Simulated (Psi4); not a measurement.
# CHBrF (SMILES F[CH]Br): UM06-2X/6-31G(d) (Cholesky decomposition, spherical functions, cholesky tolerance 0.001, sweep point 6)

What is the vertical doublet–quartet gap of CHBrF at UM06-2X/6-31G* (Cholesky decomposition, spherical functions, cholesky tolerance 0.001, sweep point 6)? The job is set up through a Python script.

The calculation is run with Psi4 1.11.

4 further runs of the same task are left out: 2 for a known fault of the program, 2 set aside as unsound or not needed.

## 1. The molecule

The species is CHBrF (4 atoms), meant as a doublet with charge 0. As SMILES, `F[CH]Br`. The coordinates come from a PBE0-D4/def2-TZVP relaxation.

Bond lengths: F1–C2 1.322 Å, C2–Br3 1.863 Å, C2–H4 1.086 Å. Angles: F1–C2–Br3 115.3°, F1–C2–H4 114.5°, Br3–C2–H4 116.6°.

## 2. The energy at UM06-2X/6-31G(d) (Cholesky decomposition, spherical functions, cholesky tolerance 0.001, sweep point 6)

File chbrf.py:

```python
import psi4

psi4.set_memory('1600 MB')
psi4.set_num_threads(1)
psi4.core.set_output_file('run.log', False)

m = psi4.geometry("""
0 2
F     -0.51646215    -1.97967709     1.49118288
C      0.42424351    -0.35621337    -0.15949288
Br    -1.94679585     1.64273892    -1.82453057
H      2.14370532     0.57920106     0.45447913
units bohr
symmetry c1
""")

options = {'basis': '6-31G*', 'reference': 'uks', 'puream': True, 'scf_type': 'cd', 'dft_radial_points': 99, 'dft_spherical_points': 590, 'cholesky_tolerance': 0.001, 'maxiter': 150}
psi4.set_options(options)

energy_value, wavefunction = psi4.energy('M06-2X', return_wfn=True)
print(f'M06-2X energy: {energy_value:.10f} Eh')
```

Command:

```console
$ python chbrf.py
```

run.log:

```text
[...]
  Running in c1 symmetry.
[...]
  Nuclear repulsion =  155.414724264692836
[...]
  Multiplicity = 2
[...]
  Nalpha       = 26
  Nbeta        = 25
[...]
    Number of basis functions: 62
[...]
   @UKS iter   1: -2712.04228860965350   -1.58784e+00   2.15133e-02 ADIIS/DIIS
[...]
   @UKS iter  10: -2712.28980576704771   -7.49833e-09   3.51582e-07 DIIS
[...]
   @S^2 Observed:                7.539932205E-01
[...]
    Orbital Energies [Eh]
    ---------------------
    Alpha Occupied:
       1A   -485.301648     2A    -63.346104     3A    -57.172816
       4A    -57.170740     5A    -57.170333     6A    -25.288077
       7A    -10.685626     8A     -9.037601     9A     -6.860162
      10A     -6.851207    11A     -6.849132    12A     -2.869503
      13A     -2.866525    14A     -2.866108    15A     -2.857797
      16A     -2.856978    17A     -1.399169    18A     -0.928935
      19A     -0.763439    20A     -0.632644    21A     -0.595563
      22A     -0.583757    23A     -0.456328    24A     -0.402156
      25A     -0.370930    26A     -0.278869
    Alpha Virtual:
[...]
  @UKS Final Energy: -2712.28980576704771
   => Energetics <=
    Nuclear Repulsion Energy =            155.4147242646928362
    One-Electron Energy =               -4082.7851032787330041
    Two-Electron Energy =                1265.8594887337678756
    DFT Exchange-Correlation Energy =     -50.7789154867756523
    Empirical Dispersion Energy =           0.0000000000000000
    VV10 Nonlocal Energy =                  0.0000000000000000
    Total Energy =                      -2712.2898057670477101
[...]
 Multipole Moments:
 ------------------------------------------------------------------------------------
     Multipole            Electronic (a.u.)      Nuclear  (a.u.)        Total (a.u.)
 ------------------------------------------------------------------------------------
 L = 1.  Multiply by 2.5417464519 to convert [e a0] to [Debye]
 Dipole X            :         -3.2927407            3.7188110            0.4260703
 Dipole Y            :          2.7007237           -2.4958808            0.2048429
 Dipole Z            :         -2.8296974            2.9056500            0.0759526
 Magnitude           :                                                    0.4788166
[...]
```

The script printed:

```text
M06-2X energy: -2712.2898057670 Eh
```

It took 18 s on 1 thread of AMD EPYC 7R43 (Zen 3), shared host; peak memory 0.98 GiB.

## 3. The quartet

File calc.py:

```python
import psi4

psi4.set_memory(1600000000)
psi4.set_num_threads(1)
psi4.set_output_file('chbrf.out', False)

geom = psi4.geometry("""
0 4
F     -0.51646215    -1.97967709     1.49118288
C      0.42424351    -0.35621337    -0.15949288
Br    -1.94679585     1.64273892    -1.82453057
H      2.14370532     0.57920106     0.45447913
units au
symmetry c1
""")

options = {'basis': '6-31G*', 'reference': 'uks', 'puream': True, 'scf_type': 'cd', 'dft_radial_points': 99, 'dft_spherical_points': 590, 'cholesky_tolerance': 0.001, 'maxiter': 150}
psi4.set_options(options)

energy_value, wavefunction = psi4.energy('m06-2x', molecule=geom, return_wfn=True)
print('E =', round(energy_value, 9))
```

Command:

```console
$ python calc.py
```

chbrf.out:

```text
[...]
  Running in c1 symmetry.
[...]
  Nuclear repulsion =  155.414724264692836
[...]
  Multiplicity = 4
[...]
  Nalpha       = 27
  Nbeta        = 24
[...]
    Number of basis functions: 62
[...]
   @UKS iter   1: -2711.82046775031904   -1.36602e+00   2.09867e-02 DIIS/ADIIS
[...]
   @UKS iter  11: -2712.04743575942939   -7.34303e-08   8.11617e-07 DIIS
[...]
   @S^2 Observed:                3.757355854E+00
[...]
    Orbital Energies [Eh]
    ---------------------
    Alpha Occupied:
       1A   -485.364770     2A    -63.406059     3A    -57.236030
       4A    -57.230879     5A    -57.228967     6A    -25.257619
       7A    -10.592585     8A     -9.097840     9A     -6.926178
      10A     -6.910453    11A     -6.905124    12A     -2.933670
      13A     -2.930787    14A     -2.926273    15A     -2.915616
      16A     -2.914139    17A     -1.370364    18A     -0.982074
      19A     -0.756708    20A     -0.607726    21A     -0.590186
      22A     -0.567587    23A     -0.465106    24A     -0.454904
      25A     -0.434467    26A     -0.266455    27A     -0.122937
    Alpha Virtual:
[...]
  @UKS Final Energy: -2712.04743575942939
   => Energetics <=
    Nuclear Repulsion Energy =            155.4147242646928362
    One-Electron Energy =               -4081.2879185105653050
    Two-Electron Energy =                1264.6217771516605808
    DFT Exchange-Correlation Energy =     -50.7960186652171544
    Empirical Dispersion Energy =           0.0000000000000000
    VV10 Nonlocal Energy =                  0.0000000000000000
    Total Energy =                      -2712.0474357594293906
[...]
 Multipole Moments:
 ------------------------------------------------------------------------------------
     Multipole            Electronic (a.u.)      Nuclear  (a.u.)        Total (a.u.)
 ------------------------------------------------------------------------------------
 L = 1.  Multiply by 2.5417464519 to convert [e a0] to [Debye]
 Dipole X            :         -3.5773842            3.7188110            0.1414268
 Dipole Y            :          2.8527561           -2.4958808            0.3568753
 Dipole Z            :         -3.0381299            2.9056500           -0.1324799
 Magnitude           :                                                    0.4060941
[...]
```

The script printed:

```text
E = -2712.047435759
```

Run time: 18 s. Hardware: 1 thread of AMD EPYC 7R43 (Zen 3), shared host; peak memory 0.98 GiB.

## 4. Results

Level: UM06-2X/6-31G* (Cholesky decomposition, spherical functions, cholesky tolerance 0.001, sweep point 6).

| quantity | value |
| --- | --- |
| doublet: total energy | -2712.28981 Eh |
| doublet: dipole moment | 1.22 D |
| doublet: HOMO energy (highest over α and β) | -7.59 eV |
| doublet: LUMO energy (lowest over α and β) | -0.60 eV |
| doublet: ⟨S²⟩ | 0.754 |
| quartet: total energy | -2712.04744 Eh |
| quartet: dipole moment | 1.03 D |
| quartet: HOMO energy (highest over α and β) | -3.35 eV |
| quartet: ⟨S²⟩ | 3.757 |
| vertical energy of the quartet above the doublet | 6.595 eV |

**Reading.** At this shape the quartet lies 6.60 eV (636 kJ/mol) above the doublet.
